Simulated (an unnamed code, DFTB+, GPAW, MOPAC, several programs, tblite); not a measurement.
# What cheap methods get right for LaSb, part 2 of 2

Aim: run LaSb through methods of unlike cost and see what each gets.

Several programs; a static lattice, no spin polarisation. Earlier steps stand in the parts before.

### Step 5. GFN1-xTB (tight binding, tblite 0.8.0)

run.py reads:

```python
import json
from ase import Atoms
from ase.build import make_supercell
from ase.units import Bohr, GPa, Hartree
from tblite.interface import Calculator

atoms = Atoms(['La', 'La', 'Sb', 'Sb'],
              cell=[[5.554988, -0.0, -0.0], [-2.777494, 4.81076, 0.0], [-0.0, 0.0, 6.501366]],
              scaled_positions=[[0.333333, 0.666667, 0.25], [0.666667, 0.333333, 0.75], [0.666667, 0.333333, 0.25], [0.333333, 0.666667, 0.75]],
              pbc=True)
cluster = make_supercell(atoms, [[2, 0, 0], [0, 2, 0], [0, 0, 2]])
calc = Calculator('GFN1-xTB', cluster.numbers, cluster.positions / Bohr, lattice=cluster.cell[:] / Bohr, periodic=cluster.pbc)
calc.set('temperature', 0.02 / Hartree)
calc.set('max-iter', 150)
res = calc.singlepoint()
levels = res.get('orbital-energies') * Hartree
nv = round(res.get('orbital-occupations').sum() / 2)
cells = len(cluster) // len(atoms)
out = {'energy_per_cell': res.get('energy') * Hartree / cells, 'homo': levels[nv - 1], 'lumo': levels[nv],
       'stress': (-res.get('virial') * Hartree / cluster.get_volume() / GPa).tolist(), 'charges': res.get('charges')[:len(atoms)].tolist(), 'electrons': 2 * nv / cells}
json.dump(out, open('results.json', 'w'))
for key, value in out.items():
    print(key, value)
```

Command:

```
$ python run.py
```

The program printed:

```text
------------------------------------------------------------
  cycle        total energy    energy error   density error
------------------------------------------------------------
      1     -43.16271652140  -4.2914550E+01   1.1387149E+00
      2     -48.94329264265  -5.7805761E+00   2.4606377E+00
      3     -52.08964894687  -3.1463563E+00   7.1708902E-01
      4     -49.64614729258   2.4435017E+00   6.2236737E-01
      5     -52.97886057252  -3.3327133E+00   3.6803285E-01
      6     -53.53157767530  -5.5271710E-01   2.7687487E-01
      7     -53.97921953481  -4.4764186E-01   1.5986957E-01
      8     -53.95711651442   2.2103020E-02   1.6694412E-01
      9     -53.89339759781   6.3718917E-02   1.8727796E-01
     10     -53.87374502378   1.9652574E-02   1.9069945E-01
     11     -53.86839005680   5.3549670E-03   1.9140994E-01
     12     -53.86920231750  -8.1226070E-04   1.9208343E-01
     13     -53.91619235712  -4.6990040E-02   1.8570093E-01
     14     -54.04546481545  -1.2927246E-01   1.4311210E-01
     15     -53.85437291071   1.9109190E-01   2.0156273E-01
     16     -53.76055868974   9.3814221E-02   2.1390215E-01
     17     -53.74657271691   1.3985973E-02   2.2786885E-01
     18     -53.72806964660   1.8503070E-02   2.5760242E-01
     19     -53.72888449926  -8.1485266E-04   2.4827532E-01
     20     -53.72547574725   3.4087520E-03   2.4725509E-01
     21     -53.69447743816   3.0998309E-02   2.5734352E-01
     22     -53.66415733095   3.0320107E-02   2.5989899E-01
     23     -53.72102038416  -5.6863053E-02   2.4734801E-01
     24     -53.76256203067  -4.1541647E-02   2.3584441E-01
     25     -53.95194693125  -1.8938490E-01   1.8045815E-01
     26     -54.03311609387  -8.1169163E-02   1.5250309E-01
     27     -54.12500480743  -9.1888714E-02   1.1505121E-01
[... 13 lines of this table left out ...]
     41     -54.25658378252  -6.1155794E-05   2.3587753E-03
     42     -54.25660846450  -2.4681973E-05   2.0712183E-03
     43     -54.25662882517  -2.0360672E-05   1.4983500E-03
     44     -54.25663664781  -7.8226401E-06   8.7431459E-04
     45     -54.25664145745  -4.8096421E-06   4.7820315E-04
     46     -54.25664242447  -9.6701848E-07   3.3552699E-04
     47     -54.25664267973  -2.5526381E-07   2.7398408E-04
     48     -54.25664312049  -4.4076265E-07   1.0279008E-04
     49     -54.25664313148  -1.0980962E-08   8.8979339E-05
     50     -54.25664315677  -2.5297595E-08   6.9126948E-05
     51     -54.25664316261  -5.8354104E-09   6.0674914E-05
     52     -54.25664317786  -1.5253164E-08   2.7757236E-05
     53     -54.25664318092  -3.0529819E-09   1.3266216E-05
------------------------------------------------------------

energy_per_cell -184.54980774777903
homo -6.877196391441084
lumo -6.872758106544957
stress [[-5.224966135648343, 8.17137440836676e-06, 2.7291757872196667e-07], [8.171374408362285e-06, -5.22496367459214, -1.5759220676149104e-07], [2.729175787236666e-07, -1.5759220676597534e-07, -10.604216955831808]]
charges [0.15980966937583663, 0.15981244285237972, -0.15979371354509248, -0.15979119551505633]
electrons 16.0
```

Hardware: 1 thread of Intel Xeon 6975P-C (Granite Rapids), shared host.

No gap; pressure -7.0 GPa. The 32 atoms of the cluster fold only a few k-points onto the zone centre, so gap and energy may not be converged in the cluster's size.

Further single points at scaled volumes (the reference cell, shape and fractional coordinates held; logs not shown):

| volume (Å³/atom) | energy (meV/atom, from the lowest) |
| --- | --- |
| 38.22 | 0.0 |
| 40.83 | 124.0 |
| 43.44 | 240.3 |
| 46.04 | 351.5 |
| 48.65 | 458.4 |

The lowest point lies at the end of the range, so no fit is made.

### Step 6. GFN2-xTB (tight binding, tblite 0.8.0)

run.py reads:

```python
import json
from ase import Atoms
from ase.build import make_supercell
from ase.units import Bohr, GPa, Hartree
from tblite.interface import Calculator

atoms = Atoms(['La', 'La', 'Sb', 'Sb'],
              cell=[[5.554988, -0.0, -0.0], [-2.777494, 4.81076, 0.0], [-0.0, 0.0, 6.501366]],
              scaled_positions=[[0.333333, 0.666667, 0.25], [0.666667, 0.333333, 0.75], [0.666667, 0.333333, 0.25], [0.333333, 0.666667, 0.75]],
              pbc=True)
cluster = make_supercell(atoms, [[2, 0, 0], [0, 2, 0], [0, 0, 2]])
calc = Calculator('GFN2-xTB', cluster.numbers, cluster.positions / Bohr, lattice=cluster.cell[:] / Bohr, periodic=cluster.pbc)
calc.set('temperature', 0.02 / Hartree)
calc.set('max-iter', 150)
res = calc.singlepoint()
levels = res.get('orbital-energies') * Hartree
nv = round(res.get('orbital-occupations').sum() / 2)
cells = len(cluster) // len(atoms)
out = {'energy_per_cell': res.get('energy') * Hartree / cells, 'homo': levels[nv - 1], 'lumo': levels[nv],
       'stress': (-res.get('virial') * Hartree / cluster.get_volume() / GPa).tolist(), 'charges': res.get('charges')[:len(atoms)].tolist(), 'electrons': 2 * nv / cells}
json.dump(out, open('results.json', 'w'))
for key, value in out.items():
    print(key, value)
```

Command:

```
$ python run.py
```

The program printed:

```text
------------------------------------------------------------
  cycle        total energy    energy error   density error
------------------------------------------------------------
      1     -37.15261684538  -3.7252133E+01   7.7498085E-01
      2     -28.12117560522   9.0314412E+00   9.5004409E-01
      3     -53.96700819541  -2.5845833E+01   6.2831945E-01
      4     -54.23817459502  -2.7116640E-01   5.6863325E-01
      5     -57.31942022902  -3.0812456E+00   2.1149755E-01
      6     -48.44726243090   8.8721578E+00   8.9317323E-01
      7     -56.76630997325  -8.3190475E+00   8.1792226E-01
      8     -57.52116256812  -7.5485259E-01   3.7949997E-01
      9     -57.58323239030  -6.2069822E-02   2.1562698E-01
     10     -57.59002032335  -6.7879331E-03   1.8340609E-01
     11     -57.59857280156  -8.5524782E-03   2.4121196E-01
     12     -57.51985985974   7.8712942E-02   2.6439901E-01
     13     -57.29618072898   2.2367913E-01   3.0889367E-01
     14     -57.29394451511   2.2362139E-03   3.1502738E-01
     15     -57.35352644327  -5.9581928E-02   3.3346081E-01
     16     -57.42338542597  -6.9858983E-02   3.3376025E-01
     17     -57.60914556043  -1.8576013E-01   1.9120317E-01
     18     -57.56893318166   4.0212379E-02   9.6102518E-02
     19     -57.58628262619  -1.7349445E-02   5.6245622E-02
     20     -57.59215727252  -5.8746463E-03   5.5976351E-02
     21     -57.49873790975   9.3419363E-02   6.3248743E-02
     22     -57.54004724390  -4.1309334E-02   4.2555191E-02
     23     -57.60641895684  -6.6371713E-02   2.2622159E-02
     24     -57.61350717793  -7.0882211E-03   5.9505737E-03
     25     -57.61387535565  -3.6817772E-04   3.3918328E-03
     26     -57.61394651157  -7.1155921E-05   2.0197966E-03
     27     -57.61399193101  -4.5419440E-05   2.1206881E-03
     28     -57.61398755434   4.3766752E-06   2.2088446E-03
     29     -57.61395352536   3.4028980E-05   3.1304596E-03
     30     -57.61399515195  -4.1626590E-05   2.2268924E-03
     31     -57.61403251817  -3.7366222E-05   5.4038797E-04
     32     -57.61403617236  -3.6541926E-06   2.6293315E-04
     33     -57.61403533624   8.3612735E-07   3.1049516E-04
     34     -57.61403632875  -9.9250904E-07   2.6342918E-04
     35     -57.61403704154  -7.1279693E-07   1.6240210E-05
------------------------------------------------------------

energy_per_cell -195.96972529495034
homo -14.572376583712396
lumo -10.698656420483733
stress [[-12.757512444369286, -5.132558807689158e-05, -2.6098985429058863e-06], [-5.132558807683459e-05, -12.757581591408009, 1.5068260181376334e-06], [-2.6098985429271836e-06, 1.5068260181235925e-06, -14.428662164358352]]
charges [1.0018915027590047, 1.0018830774414011, -1.0018955808373113, -1.0018771630548184]
electrons 16.0
```

Gap 3.87 eV; pressure -13.3 GPa. The 32 atoms of the cluster fold only a few k-points onto the zone centre, so gap and energy may not be converged in the cluster's size.

Further single points at scaled volumes (the reference cell, shape and fractional coordinates held; logs not shown):

| volume (Å³/atom) | energy (meV/atom, from the lowest) |
| --- | --- |
| 38.22 | 0.0 |
| 40.83 | 235.8 |
| 43.44 | 458.6 |
| 46.04 | 666.6 |
| 48.65 | 857.0 |

The lowest point lies at the end of the range, so no fit is made.

### Step 7. coarse PBE (low cutoff and mesh, the unnamed code)

input.yaml reads:

```yaml
crystal:
  lattice:
    - [5.5549876571, 0.0, 0.0]
    - [-2.7774938285, 4.8107604288, 0.0]
    - [0.0, 0.0, 6.5013662898]
  atoms:
    - { symbol: La, position: [0.3333333333, 0.6666666667, 0.25] }
    - { symbol: La, position: [0.6666666667, 0.3333333333, 0.75] }
    - { symbol: Sb, position: [0.6666666667, 0.3333333333, 0.25] }
    - { symbol: Sb, position: [0.3333333333, 0.6666666667, 0.75] }
kpoints:
  mp_grid: { grid: [3, 3, 2] }
  band_path:
    path:
      - [0.0, 0.0, 0.0]
      - [0.5, 0.0, 0.0]
      - [0.3333333333, 0.3333333333, 0.0]
      - [0.0, 0.0, 0.5]
      - [0.5, 0.0, 0.5]
      - [0.3333333333, 0.3333333333, 0.5]
    npoints: 1
hamiltonian:
  xc: pbe
scf:
  occupations: { method: fermi_dirac, width: 0.02 }
  n_extra_bands: 5
output:
  forces: true
  stress: true
  eigenvalues: true
basis:
  ecutwfc: 260
```

Command:

```
$ dft run input.yaml --threads 2 --pin off --max-ram 2764MiB --backend cpu --events-out ev --progress --plain --runs-dir out
```

The program printed, shortened:

```text
Warning: basis.ecutwfc = 260 eV is below the records' recommended 420 eV, and the density's cutoff is lower with it unless basis.ecutrho_ratio is high enough to keep the records' density cutoff: compare with a run at a higher cutoff
Warning: RAYON_NUM_THREADS=2 ignored (pool sized by the plan → 2); use --threads N
scf.n_extra_bands = 5 over 26 filled bands (N_el = 52.0): the run solves 31 bands
[...]
Pseudopotentials: kind: paw
Pseudopotential: La, paw, valence charge 11, recommended cutoff 420 eV (normal), La.paw
Pseudopotential: Sb, paw, valence charge 15, recommended cutoff 420 eV (normal), Sb.paw
Functional definition: PBE
[...]
Crystal: 4 atoms, lattice volume = 173.741 Å³
Basis set: ecut = 260 eV, 1691 PW (Γ), exchange–correlation on 60×60×72 points (8 copies of the dense FFT grid, shifted against one another)
Bands: 31, of which v1, the nominal top of the filled ones, is band 26 counted from 1 (25 counted from 0)
Symmetry: 24 space group operations
Space group: P63/mmc (ITA 194), of the structure as read, at distance tolerance 5.6e-5 Å
k-points: 6 of 18
[...]
SCF iter   1: F=—  HF=-25471.299306 eV  |F-HF|=—  |Δ(HF+E_count)|=         —  Δρ=7.96e-3  dr2=6.73e-2  ethr=1.77e-3  ⟨swp⟩=7.0  Hψ=890  notcnv=0
[...]
SCF iter   7: F=-25471.276944 eV  HF=-25471.276944 eV  |F-HF|=8.19e-9  |Δ(HF+E_count)|=   7.12e-8  Δρ=3.49e-6  dr2=2.67e-8  ethr=1.92e-10  ⟨swp⟩=12.0  Hψ=950  notcnv=0
[...]
NSCF: frozen V_eff on 6 k-points
SCF converged after 7 iterations
Free energy (F): -25471.276944 eV
[...]
E sigma→0 (E₀):  -25471.275011 eV
Entropy (-TS):   -0.003865 eV (-0.966 meV/atom)
Fermi energy:    7.048333 eV
[...]
--- Forces (eV/Å), atoms counted from 1 ---
  atom   1  La    -0.00000000    -0.00000000    -0.00000000
  atom   2  La     0.00000000     0.00000000     0.00000000
  atom   3  Sb     0.00000000     0.00000000     0.00000000
  atom   4  Sb    -0.00000000    -0.00000000    -0.00000000
[...]
--- Stress (GPa, compression-positive) ---
       -0.206683       0.000000       0.000000
       -0.000000      -0.206683      -0.000000
        0.000000      -0.000000       0.311611
  P = ⅓ Tr σ = -0.0339 GPa (-0.339 kbar)
--- Band table (eV; the first three rows and the last of 6) ---
[...]
```

It took 0.85 s on 2 threads of Intel Xeon 6975P-C (Granite Rapids), shared host; peak memory 0.38 GiB.

No gap; pressure 0.0 GPa.

Further single points at scaled volumes (the reference cell, shape and fractional coordinates held; logs not shown):

| volume (Å³/atom) | energy (meV/atom, from the lowest) |
| --- | --- |
| 39.96 | 30.9 |
| 41.70 | 1.2 |
| 43.44 | 3.7 |
| 45.17 | 0.0 |
| 46.91 | 14.9 |
| 48.65 | 58.3 |

No fit is made from these points.

### Step 8. r2SCAN (plane waves, the unnamed code)

input.yaml: that of step 7 with these lines changed.

```diff
@@ -11,3 +11,3 @@
 kpoints:
-  mp_grid: { grid: [3, 3, 2] }
+  mp_grid: { grid: [6, 6, 4] }
   band_path:
@@ -22,3 +22,3 @@
 hamiltonian:
-  xc: pbe
+  xc: r2scan
 scf:
@@ -30,3 +30 @@
   eigenvalues: true
-basis:
-  ecutwfc: 260
```

Command:

```
$ dft run input.yaml --threads 2 --pin off --max-ram 2764MiB --backend cpu --events-out ev --progress --plain --runs-dir out
```

The program printed, shortened:

```text
Warning: RAYON_NUM_THREADS=2 ignored (pool sized by the plan → 2); use --threads N
scf.n_extra_bands = 5 over 26 filled bands (N_el = 52.0): the run solves 31 bands
[...]
[... 1 set-up line as earlier in the session ...]
Pseudopotential: La, paw, valence charge 11, recommended cutoff 500 eV (meta_gga), La.paw
Pseudopotential: Sb, paw, valence charge 15, recommended cutoff 500 eV (meta_gga), Sb.paw
Functional definition: r2SCAN
[...]
Crystal: 4 atoms, lattice volume = 173.741 Å³
Basis set: ecut = 500 eV, 4445 PW (Γ), exchange–correlation on 180×180×192 points (64 copies of the dense FFT grid, shifted against one another)
Bands: 31, of which v1, the nominal top of the filled ones, is band 26 counted from 1 (25 counted from 0)
[... 2 set-up lines as earlier in the session ...]
k-points: 21 of 144
[...]
SCF iter   1: F=—  HF=-25532.659001 eV  |F-HF|=—  |Δ(HF+E_count)|=         —  Δρ=7.42e-3  dr2=1.63e-1  dr2_τ=9.95e-3  ethr=1.77e-3  ⟨swp⟩=8.8  Hψ=3350  notcnv=0
[...]
SCF iter   8: F=-25532.691043 eV  HF=-25532.691043 eV  |F-HF|=6.58e-9  |Δ(HF+E_count)|=   7.89e-8  Δρ=3.17e-6  dr2=2.69e-8  dr2_τ=3.43e-10  ethr=1.92e-10  ⟨swp⟩=16.4  Hψ=3942  notcnv=0
[...]
NSCF: frozen V_eff on 6 k-points
SCF converged after 8 iterations
Free energy (F): -25532.691043 eV
[...]
E sigma→0 (E₀):  -25532.691019 eV
Entropy (-TS):   -0.000048 eV (-0.012 meV/atom)
Fermi energy:    7.104073 eV
[...]
--- Forces (eV/Å), atoms counted from 1 ---
  atom   1  La    -0.00000000    -0.00000000    -0.00000000
  atom   2  La     0.00000000     0.00000000     0.00000000
  atom   3  Sb     0.00000000     0.00000000     0.00000000
  atom   4  Sb    -0.00000000    -0.00000000    -0.00000000
[...]
--- Stress (GPa, compression-positive) ---
        0.006586       0.000000      -0.000000
       -0.000000       0.006586      -0.000000
       -0.000000      -0.000000       0.003066
  P = ⅓ Tr σ = 0.0054 GPa (0.054 kbar)
--- Band table (eV; the first three rows and the last of 21) ---
[...]
```

Wall time 6 s (2 threads of Intel Xeon 6975P-C (Granite Rapids), shared host); peak memory 0.94 GiB.

Gap 0.18 eV; pressure 0.0 GPa.

An earlier relaxation at this level, not shown, gives 43.44 Å³ an atom.

Further single points at scaled volumes (its own cell, shape and fractional coordinates held; logs not shown):

| volume (Å³/atom) | energy (meV/atom, from the lowest) |
| --- | --- |
| 40.83 | 23.0 |
| 42.13 | 5.5 |
| 43.44 | 0.0 |
| 44.74 | 4.9 |
| 46.04 | 18.7 |

A third-order Birch-Murnaghan fit gives V₀ = 43.44 Å³ an atom and B₀ = 42 GPa, with shape and fractional coordinates held.

### Step 9. PBE/single-zeta (GPAW): no result

run.py reads:

```python
import json
from ase import Atoms
from gpaw import GPAW, PW, FermiDirac

atoms = Atoms(['La', 'La', 'Sb', 'Sb'],
              cell=[[5.554988, -0.0, -0.0], [-2.777494, 4.81076, 0.0], [-0.0, 0.0, 6.501366]],
              scaled_positions=[[0.333333, 0.666667, 0.25], [0.666667, 0.333333, 0.75], [0.666667, 0.333333, 0.25], [0.333333, 0.666667, 0.75]],
              pbc=True)
calc = GPAW(mode='lcao', basis='sz(dzp)', h=0.2, xc='PBE', kpts={'size': (6, 6, 4), 'gamma': True},
            occupations=FermiDirac(0.02), maxiter=100, legacy_gpaw=True, txt='gpaw.txt')
atoms.calc = calc
res = {'energy': atoms.get_potential_energy(force_consistent=True)}
res['electrons'] = calc.get_number_of_electrons()
res['k'] = calc.get_ibz_k_points().tolist()
res['levels'] = [calc.get_eigenvalues(kpt=i).tolist() for i in range(len(res['k']))]
points = [[0.0, 0.0, 0.0], [0.5, 0.0, 0.0], [0.333333, 0.333333, 0.0], [0.0, 0.0, 0.5], [0.5, 0.0, 0.5], [0.333333, 0.333333, 0.5]]
bands = calc.fixed_density(kpts=points, symmetry='off', txt='bands.txt')
res['points'] = [bands.get_eigenvalues(kpt=i).tolist() for i in range(len(points))]
json.dump(res, open('results.json', 'w'))
print('free energy (eV):', round(res['energy'], 5))
```

Command:

```
$ python run.py
```

The program printed:

```text
[... start of the log left out ...]
 |__ |  _|___|_____|  26.7.0
 |___|_|

OpenMP: False

Versions:

Paths:

Git-hashes:

OMP_NUM_THREADS: 1

Input parameters:
  basis: sz(dzp)
  h: 0.2
  kpts: {gamma: True,
         size: (6, 6, 4)}
  maxiter: 100
  mode: lcao
  occupations: {fixmagmom: False,
                name: fermi-dirac,
                width: 0.02}
  xc: PBE

System changes: positions, numbers, cell, pbc, initial_charges, initial_magmoms

Initialize ...

ValueError: invalid literal for int() with base 10: 'b'
```

The program failed.

### Step 10. Cost against accuracy

Run the same way but not shown above: PBE.

Gap and time are those of the single point on the reference cell; the volume comes from each method's relaxation, or else from its energy curve; the modulus is at fixed shape. Times are rough (shared host).

| method | kind | gap (eV) | volume (Å³/atom) | B₀ (GPa) | atoms computed | CPU time |
| --- | --- | --- | --- | --- | --- | --- |
| PM6 | semi-empirical | – | – | – | 32 | – |
| PM7 | semi-empirical | – | – | – | 32 | – |
| GFN1-xTB (DFTB+) | tight binding | 0.00 | – | – | 4 | – |
| GFN1-xTB (tblite) | tight binding | 0.00 | – | – | 32 | – |
| GFN2-xTB (tblite) | tight binding | 3.87 | – | – | 32 | – |
| coarse PBE | low cutoff and mesh | 0.00 | – | – | 4 | 1.4 s |
| PBE | plane waves | 0.00 | 43.43 | 40 | 4 | 5.2 s |
| r2SCAN | plane waves | 0.18 | 43.44 | 42 | 4 | 11 s |

### Step 11. Results

The summary covers parts 1 to 2.

| quantity | value |
| --- | --- |
| r2SCAN | gap 0.18 eV, 43.44 Å³/atom, B₀ 42 GPa |
| gap: nearest and farthest of the other methods | GFN1-xTB (DFTB+), GFN1-xTB (tblite), coarse PBE (about 0.18 eV off); GFN2-xTB (tblite) (+3.69 eV) |

In words: For the gap (full PBE left aside), GFN1-xTB (DFTB+), GFN1-xTB (tblite), coarse PBE tie for nearest to r2SCAN, all without the gap that it finds; GFN2-xTB (tblite) is farthest. A minimal basis or a coarse cutoff and mesh shifts results by its own error, so closeness to r2SCAN can be chance. Cluster runs see only the k-points that fold onto the zone centre, so their gaps can miss the band edges. PM7, PM6 ended in an unphysical state and are left out of the comparison. No volume is given for GFN1-xTB (DFTB+), GFN1-xTB (tblite), GFN2-xTB (tblite), coarse PBE, which can hide a larger miss. Overlaps count as a gap of zero in the misses; they are GFN1-xTB (DFTB+) -0.02, coarse PBE -0.03 eV. GFN1-xTB (DFTB+), GFN1-xTB (tblite), coarse PBE, PBE disagree with r2SCAN even on whether there is a gap. r2SCAN is a yardstick, not the truth: it usually gives gaps below the measured ones. Spin-orbit coupling is left out throughout, and with elements this heavy it can close so small a gap.
